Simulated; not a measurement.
# LaBi (element-swapped structure): how the settings move a single-point run

How sensitive is a single-point run of LaBi (element-swapped structure) to its settings? A reference run comes first, then four runs with altered input.

Program: an electronic-structure code. Level of theory: reference: DFT r2SCAN, plane waves, PAW, scalar-relativistic, no spin polarisation. These are calculated values, not measurements.

**1. Starting point**

The structure is triclinic, space group P1 (No. 1). Conventional cell: a = 4.636 Å, b = 7.984 Å, c = 8.569 Å, α = 71.21°, β = 89.84°, γ = 88.58°. La (site symmetry 1) is surrounded by 6 Bi at 3.13 to 3.61 Å. Around La (site symmetry 1) lie 5 Bi at 2.96 to 3.53 Å. La (site symmetry 1) has 6 Bi at 3.06 to 3.62 Å as nearest neighbours. Around La (site symmetry 1) lie 6 Bi at 3.18 to 3.61 Å. Bi (site symmetry 1) has 6 La at 3.13 to 3.50 Å as nearest neighbours. Around Bi (site symmetry 1) lie 6 La at 3.18 to 3.62 Å. Around Bi (site symmetry 1) lie 6 La at 3.06 to 3.71 Å. Bi (site symmetry 1) is surrounded by 6 La at 2.96 to 3.53 Å.

Coordinates:

```xyz
8
Lattice="-3.3085 0.0396 3.2472 3.3000 -6.5473 3.1596 3.5791 6.9056 3.5970" Properties=species:S:1:pos:R:3 pbc="T T T"
La    6.6015    0.2727    6.7130
La    0.2846    0.3469    6.5297
La    0.1859    3.3765    3.4248
La    3.4042    3.6305    6.8786
Bi    3.3673    3.6916    3.3802
Bi    3.1844   -3.0268    3.2053
Bi   -0.1135    0.3328    3.2441
Bi    3.2368    0.3184    6.7906
```

**2. Baseline**

Input file input.yaml:

```yaml
crystal:
  lattice:
    - [-3.30852156, 0.03959332, 3.24722992]
    - [3.30002969, -6.54731669, 3.15955242]
    - [3.57908959, 6.90556222, 3.59698359]
  atoms:
    - { symbol: La, position: [0.035412, 0.982755, 0.971062] }
    - { symbol: La, position: [0.961795, 0.494022, 0.513109] }
    - { symbol: La, position: [0.492934, 0.011494, 0.497022] }
    - { symbol: La, position: [0.537888, 0.49499, 0.991958] }
    - { symbol: Bi, position: [0.004635, 0.219537, 0.742701] }
    - { symbol: Bi, position: [0.017933, 0.719041, 0.243317] }
    - { symbol: Bi, position: [0.516067, 0.213944, 0.248074] }
    - { symbol: Bi, position: [0.55583, 0.735364, 0.74014] }
kpoints:
  mp_grid: { grid: [4, 3, 3], shift: [0.0, 0.5, 0.0] }
magnetization:
  spin_polarized: false
scf:
  occupations: { method: fermi_dirac, width: 0.0588 }
hamiltonian:
  pseudopotentials: { kind: paw }
  xc: r2scan
basis:
  ecutwfc: 500
output:
  forces: true
  stress: true
  eigenvalues: true
```

Run with:

```bash
$ dft run input.yaml --threads 1 --pin off --max-ram 2560MiB --backend cpu --events-out ev --progress --plain --runs-dir out
```

**3. Changed: scf.algorithm direct_min**

input.yaml: that of step 2 with these lines changed.

```diff
@@ -20,2 +20,3 @@
   occupations: { method: fermi_dirac, width: 0.0588 }
+  algorithm: direct_min
 hamiltonian:
```

**4. Changing settings: occupations.width 0.025**

input.yaml: that of step 2 with these lines changed.

```diff
@@ -19,3 +19,3 @@
 scf:
-  occupations: { method: fermi_dirac, width: 0.0588 }
+  occupations: { method: fermi_dirac, width: 0.025 }
 hamiltonian:
@@ -29 +29,5 @@
   eigenvalues: true
+  write_density: true
+  write_potential: true
+  elf: true
+  volumetric_format: npy
```

**5. Variant: occupations.method methfessel_paxton, occupations.width 0.3, ecutrho_ratio 6**

input.yaml: that of step 2 with these lines changed.

```diff
@@ -19,3 +19,3 @@
 scf:
-  occupations: { method: fermi_dirac, width: 0.0588 }
+  occupations: { method: methfessel_paxton, width: 0.3 }
 hamiltonian:
@@ -25,2 +25,3 @@
   ecutwfc: 500
+  ecutrho_ratio: 6
 output:
@@ -29 +30,5 @@
   eigenvalues: true
+  write_density: true
+  write_potential: true
+  elf: true
+  volumetric_format: npy
```

**6. A run with other settings**

input.yaml: that of step 2 with these lines changed.

```diff
@@ -2,5 +2,5 @@
   lattice:
-    - [-3.30852156, 0.03959332, 3.24722992]
-    - [3.30002969, -6.54731669, 3.15955242]
-    - [3.57908959, 6.90556222, 3.59698359]
+    - [-2.64681725, 0.03167466, 2.59778394]
+    - [2.64002375, -5.23785335, 2.52764194]
+    - [2.86327167, 5.52444978, 2.87758687]
   atoms:
@@ -20,2 +20,3 @@
   occupations: { method: fermi_dirac, width: 0.0588 }
+  max_iter: 60
 hamiltonian:
```

(Steps that only read results are left out.)

Q: Predict the outcome of this session. Wanted: for each run, ending; energy change; pressure; gap; force.

**Answer**, as computed:

```tsv
run	ending	energy change	pressure (GPa)	gap (eV)	force (eV/Å)	cycles	time
reference	converged	0	0.6	0.45	2.02	9	55 s
1: scf.algorithm direct_min	converged	0.0 meV/atom	0.6	0.45	2.02	9	3.5 min
2: occupations.width 0.025	converged	-0.1 meV/atom (σ→0)	0.6	0.45	2.02	9	69 s
3: occupations.method methfessel_paxton, occupations.width 0.3, ecutrho_ratio 6	converged	0.0 meV/atom (σ→0)	0.6	0.45	2.02	9	65 s
4: structure	converged	+4.32 eV/atom	130.4	0.00	11.00	8	27 s
```

Times don't compare one to one where runs were asked for different outputs or read a saved state (see the inputs); cycles may leave out searches for a lower state.

Residual by cycle in the longest SCF loop of each run; runs are numbered as in the table. The quantity is the density residual dr2, in eV.

```tsv
cycle	reference	run 1	run 2	run 3	run 4
1	0.469	0.453	0.47	0.476	0.199
2	0.0862	1.01	0.085	0.0831	0.0759
3	0.00181	0.0472	0.00183	0.00191	0.00465
4	6.2e-4	0.00259	3.5e-4	4.6e-4	5.0e-4
5	7.0e-5	1.8e-4	6.2e-5	4.6e-5	3.4e-5
6	8.7e-6	5.1e-6	8.6e-6	9.8e-6	1.9e-6
7	1.2e-6	4.4e-7	8.4e-7	1.2e-6	2.2e-7
8	1.4e-7	1.4e-7	1.4e-7	1.5e-7	1.4e-8
9	1.3e-8	2.3e-9	1.2e-8	1.7e-8	-
```

What this shows: The gap of the reference lacks spin-orbit coupling, though the cell holds La and Bi.

Caveats on the reference run: spin-orbit coupling, which can shrink the gap with elements this heavy, is left out; the cell is far from equilibrium (forces up to 2.0 eV/Å), so its values aren't those of the relaxed material; the structure is made up and not relaxed.

Timing: 5 timed runs behind this (inputs of 8 atoms) took 27 s to 3.5 min of wall time each (median 65 s), on one thread of Intel Xeon 6975P-C (Granite Rapids). The hosts were shared, so the times are rough. The program was a development build.
